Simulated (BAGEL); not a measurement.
# A workflow on CH2FNOSn (SMILES O=C=[N][SnH2][F]), part 2 of 2

BAGEL 1.2.2. The steps go on from the part before.

**4. Bond 5-4 at 1.915 A: the energy at PBE0/ANO-RCC-VDZP (DKH2, density fitting with AutoAux) (run 3)**

dft.json

```json
{ "bagel": [

{
  "title": "molecule",
  "basis": "ano-rcc-vdzp.json",
  "df_basis": "ano-rcc-vdzp-autoaux.json",
  "angstrom": true,
  "dkh": true,
  "geometry": [
    { "atom": "O", "xyz": [      -0.221684,      -2.869307,      -0.931576 ] },
    { "atom": "C", "xyz": [      -0.121484,      -1.906807,      -0.283776 ] },
    { "atom": "N", "xyz": [      -0.020884,      -0.958207,       0.449424 ] },
    { "atom": "Sn", "xyz": [       0.157416,       1.031593,       0.318524 ] },
    { "atom": "F", "xyz": [      -0.877100,       1.510000,      -1.220100 ] },
    { "atom": "H", "xyz": [      -0.618584,       1.696093,       1.665224 ] },
    { "atom": "H", "xyz": [       1.763816,       1.428493,      -0.043176 ] }
  ]
},

{
  "title": "ks",
  "xc_func": "pbe0",
  "charge": 0
},

{
  "title": "print",
  "file": "orbitals.molden",
  "orbitals": true
}

]}
```

The basis set ANO-RCC-VDZP is read from a file made from the Basis Set Exchange's data (not shown).

Command:

```
BAGEL_NUM_THREADS=1 BAGEL dft.json > dft.out
```

Standard output:

```text
* using 1 threads per process

  ===============================================================
  ===============================================================

  *** Geometry ***

  { "atom" : "O", "xyz" : [     -0.418922,     -5.422204,     -1.760424 ] },
  { "atom" : "C", "xyz" : [     -0.229571,     -3.603343,     -0.536259 ] },
  { "atom" : "N", "xyz" : [     -0.039465,     -1.810749,      0.849288 ] },
  { "atom" : "Sn", "xyz" : [      0.297473,      1.949428,      0.601923 ] },
  { "atom" : "F", "xyz" : [     -1.657479,      2.853486,     -2.305655 ] },
  { "atom" : "H", "xyz" : [     -1.168954,      3.205151,      3.146817 ] },
  { "atom" : "H", "xyz" : [      3.333129,      2.699461,     -0.081591 ] },

  Number of auxiliary basis functions:     1238

  Since a DF basis is specified, we compute 2- and 3-index integrals:
    o Being stored without compression. Storage requirement is 0.118 GB

  Number of basis functions:      109
  Number of electrons      :       82

    * METHOD: MOLECULE                             2.07

  *** Kohn-Sham DFT ***

    * Removing 11759 points whose weight is below 1.00e-10
    * Grid points: 92583

  === Nuclear Repulsion ===
   441.5513240458

       - DIIS with orbital gradients will be used.

  === KS iteration (pbe0 / ano-rcc-vdzp.json) ===
      0      -6235.70373331          0.06898855           0.79
      1      -5527.23851733          0.33061855           0.77
      2      -6110.10648964          0.06850402           0.75
      3      -6017.26743312          0.18002245           0.75
      4      -6122.58966553          0.20729299           0.74
      5      -6123.02885093          0.20877437           0.78
      6      -6140.49947913          0.20288342           0.79
      7      -6139.92181496          0.20303683           0.80
      8      -6116.07106773          0.11534101           0.77
      9      -6192.61283208          0.17976810           0.76
     10      -6169.41222901          0.20239353           0.79
     11      -6164.96991813          0.21264503           0.84
     12      -6165.18022150          0.21232272           0.87
     13      -6145.31489295          0.21340760           0.84
     14      -6188.44687253          0.08782982           0.81
     15      -6160.23173664          0.18247475           0.85
     16      -6165.63177332          0.19194794           0.76
     17      -6165.52873976          0.19225523           0.76
     18      -6166.30925123          0.19120967           0.75
     19      -6158.87229334          0.20741491           0.72
     20      -6188.48043551          0.08913747           0.74
     21      -6156.14634597          0.20372811           0.74
     22      -6157.01831003          0.20359721           0.73
     23      -6164.72660912          0.19226974           0.72
     24      -6164.14884113          0.19212012           0.73
     25      -6164.49519875          0.19358996           0.72
     26      -6188.47316123          0.08899816           0.75
[... 60 lines of this table left out ...]
     87      -6151.86642578          0.19977081           0.73
     88      -6164.99956947          0.19279964           0.71
     89      -6164.80618402          0.19250194           0.71
     90      -6163.52799461          0.19310620           0.71
     91      -6158.50857521          0.19930652           0.71
     92      -6188.47896728          0.08888406           0.73
     93      -6154.09381649          0.20213796           0.72
     94      -6158.67329764          0.19933002           0.71
     95      -6160.72865534          0.19375932           0.73
     96      -6164.28574064          0.19796915           0.73
     97      -6164.71553669          0.19586476           0.72
     98      -6188.48404900          0.08878325           0.71
     99      -6154.72908514          0.20129665           0.72
    * Max iteration reached in SCF.

    * Permanent dipole moment:
           (  -19.188305,  -154.318545,   -46.881987) a.u.

    * METHOD: KS                                  76.12

    * METHOD: PRINT                                0.02

  ===============================================================
```

Run time: 79 s. Hardware: 1 thread of AMD EPYC 9R45 (Zen 5), shared host; peak memory 0.69 GiB.

The run stopped without converging.

Runs 4 to 14 aren't shown in full; the table further down has their settings and results.

**5. Bond 5-4 at 5.361 A: the energy at PBE0/ANO-RCC-VDZP (DKH2, density fitting with AutoAux) (run 15)**

job.json

```json
{ "bagel" : [

{
  "title" : "molecule",
  "basis" : "ano-rcc-vdzp.json",
  "df_basis" : "ano-rcc-vdzp-autoaux.json",
  "angstrom" : true,
  "dkh" : true,
  "geometry" : [
    { "atom" : "O", "xyz" : [    1.640423,   -3.730431,    1.837914 ] },
    { "atom" : "C", "xyz" : [    1.740623,   -2.767931,    2.485714 ] },
    { "atom" : "N", "xyz" : [    1.841223,   -1.819331,    3.218914 ] },
    { "atom" : "Sn", "xyz" : [    2.019523,    0.170469,    3.088014 ] },
    { "atom" : "F", "xyz" : [   -0.877100,    1.510000,   -1.220100 ] },
    { "atom" : "H", "xyz" : [    1.243523,    0.834969,    4.434714 ] },
    { "atom" : "H", "xyz" : [    3.625923,    0.567369,    2.726314 ] }
  ]
},
{ "title" : "ks", "xc_func" : "pbe0" },
{ "title" : "print", "file" : "orbitals.molden", "orbitals" : true }

]}
```

The basis set ANO-RCC-VDZP is read from a file made from the Basis Set Exchange's data (not shown).

Command:

```
BAGEL_NUM_THREADS=1 BAGEL job.json > job.out
```

Standard output:

```text
* using 1 threads per process

  ===============================================================
  ===============================================================

  *** Geometry ***

  { "atom" : "O", "xyz" : [      3.099950,     -7.049493,      3.473154 ] },
  { "atom" : "C", "xyz" : [      3.289301,     -5.230632,      4.697319 ] },
  { "atom" : "N", "xyz" : [      3.479407,     -3.438037,      6.082866 ] },
  { "atom" : "Sn", "xyz" : [      3.816345,      0.322140,      5.835501 ] },
  { "atom" : "F", "xyz" : [     -1.657479,      2.853486,     -2.305655 ] },
  { "atom" : "H", "xyz" : [      2.349918,      1.577863,      8.380395 ] },
  { "atom" : "H", "xyz" : [      6.852001,      1.072172,      5.151987 ] },

  Number of auxiliary basis functions:     1238

  Since a DF basis is specified, we compute 2- and 3-index integrals:
    o Being stored without compression. Storage requirement is 0.118 GB

  Number of basis functions:      109
  Number of electrons      :       82

    * METHOD: MOLECULE                             1.68

  *** Kohn-Sham DFT ***

    * Removing 10048 points whose weight is below 1.00e-10
    * Grid points: 94294

  === Nuclear Repulsion ===
   348.4370242070

       - DIIS with orbital gradients will be used.

  === KS iteration (pbe0 / ano-rcc-vdzp.json) ===
      0      -6218.89581092          0.05898974           0.64
      1      -5521.52216895          0.34236754           0.63
      2      -6092.28394426          0.05684768           0.63
      3      -5491.24712254          0.29595826           0.63
      4      -5504.66049907          0.29624373           0.63
      5      -5504.78371320          0.29619545           0.63
      6      -5504.31723808          0.29584566           0.63
      7      -6096.63179957          0.18861766           0.62
      8      -6093.35015382          0.06312951           0.64
      9      -6118.93973502          0.18438251           0.64
     10      -6107.39534651          0.20079716           0.65
     11      -6145.77404000          0.18661431           0.64
     12      -6138.10071142          0.19390297           0.64
     13      -6099.31256136          0.20721157           0.65
     14      -6094.68024227          0.07312640           0.65
     15      -6113.42667694          0.19736822           0.65
     16      -6113.36288538          0.19706289           0.65
     17      -6114.44303279          0.20195992           0.64
     18      -6115.27670147          0.20576661           0.64
     19      -6116.90859377          0.20535193           0.65
     20      -6094.62159100          0.07349200           0.64
     21      -6112.50660971          0.20572244           0.63
     22      -6109.85181876          0.20759484           0.64
     23      -6105.89305234          0.20468036           0.64
     24      -6115.17118279          0.20070724           0.65
     25      -6115.48144964          0.20295252           0.65
     26      -6094.63962136          0.07300262           0.65
[... 60 lines of this table left out ...]
     87      -6114.95714744          0.20066315           0.65
     88      -6115.03927546          0.19706655           0.65
     89      -6113.81823117          0.20536827           0.65
     90      -6113.70516703          0.20540579           0.66
     91      -6113.63219471          0.20605652           0.65
     92      -6094.62466490          0.07314682           0.64
     93      -6112.39125887          0.20650932           0.65
     94      -6106.20874650          0.20767147           0.65
     95      -6106.79293370          0.20636937           0.65
     96      -6109.63147590          0.20549517           0.66
     97      -6106.57438981          0.20698017           0.66
     98      -6094.62896692          0.07309951           0.65
     99      -6106.69759529          0.20804118           0.65
    * Max iteration reached in SCF.

    * Permanent dipole moment:
           (  -23.342757,  -164.694089,   -57.931147) a.u.

    * METHOD: KS                                  65.77

    * METHOD: PRINT                                0.02

  ===============================================================
```

Wall time 68 s (1 thread of AMD EPYC 9R45 (Zen 5), shared host); peak memory 0.7 GiB.

No converged result was reached.

**6. The series**

| run | level | frozen core orbitals | partner | energy (Eh) | wall time |
| --- | --- | --- | --- | --- | --- |
| 1 | PBE0/ANO-RCC-VDZP (DKH2, density fitting with AutoAux) | – | bond 5-4 at 1.628 A | not converged | 79 s |
| 2 | RI-MP2/ANO-RCC-VDZP (DKH2, density fitting with AutoAux) | 22 | bond 5-4 at 1.915 A | -6441.644943 | 15 s |
| 3 | PBE0/ANO-RCC-VDZP (DKH2, density fitting with AutoAux) | – | bond 5-4 at 1.915 A | not converged | 79 s |
| 4 | RI-MP2/ANO-RCC-VDZP (DKH2, density fitting with AutoAux) | 22 | bond 5-4 at 2.202 A | -6441.626480 | 13 s |
| 5 | PBE0/ANO-RCC-VDZP (DKH2, density fitting with AutoAux) | – | bond 5-4 at 2.202 A | not converged | 67 s |
| 6 | RI-MP2/ANO-RCC-VDZP (DKH2, density fitting with AutoAux) | 22 | bond 5-4 at 2.585 A | -6441.576637 | 14 s |
| 7 | PBE0/ANO-RCC-VDZP (DKH2, density fitting with AutoAux) | – | bond 5-4 at 2.585 A | not converged | 80 s |
| 8 | RI-MP2/ANO-RCC-VDZP (DKH2, density fitting with AutoAux) | 22 | bond 5-4 at 3.064 A | -6441.519886 | 12 s |
| 9 | PBE0/ANO-RCC-VDZP (DKH2, density fitting with AutoAux) | – | bond 5-4 at 3.064 A | not converged | 70 s |
| 10 | RI-MP2/ANO-RCC-VDZP (DKH2, density fitting with AutoAux) | 22 | bond 5-4 at 3.638 A | -6441.469659 | 14 s |
| 11 | PBE0/ANO-RCC-VDZP (DKH2, density fitting with AutoAux) | – | bond 5-4 at 3.638 A | not converged | 68 s |
| 12 | RI-MP2/ANO-RCC-VDZP (DKH2, density fitting with AutoAux) | 22 | bond 5-4 at 4.404 A | -6441.425921 | 15 s |
| 13 | PBE0/ANO-RCC-VDZP (DKH2, density fitting with AutoAux) | – | bond 5-4 at 4.404 A | not converged | 69 s |
| 14 | RI-MP2/ANO-RCC-VDZP (DKH2, density fitting with AutoAux) | 22 | bond 5-4 at 5.361 A | -6441.394587 | 14 s |
| 15 | PBE0/ANO-RCC-VDZP (DKH2, density fitting with AutoAux) | – | bond 5-4 at 5.361 A | not converged | 68 s |

**7. Summary of results**

What follows sums up all 2 parts.

```
                                                                 quantity           value
                                bond 5-4 at 5.361 A, run 14: total energy  -6441.39459 Eh
bond 5-4 at 5.361 A, run 14: correlation energy (22 core orbitals frozen)     -1091.9 mEh
```

**Reading.** The lowest energy is that of run 2; the highest lies 6.813 eV above it. In runs 10, 12, 14 a closed-shell determinant meets a far-stretched bond, which it describes badly. All runs together took 11 min, the longest 80 s. 8 of the 15 runs did not end normally.
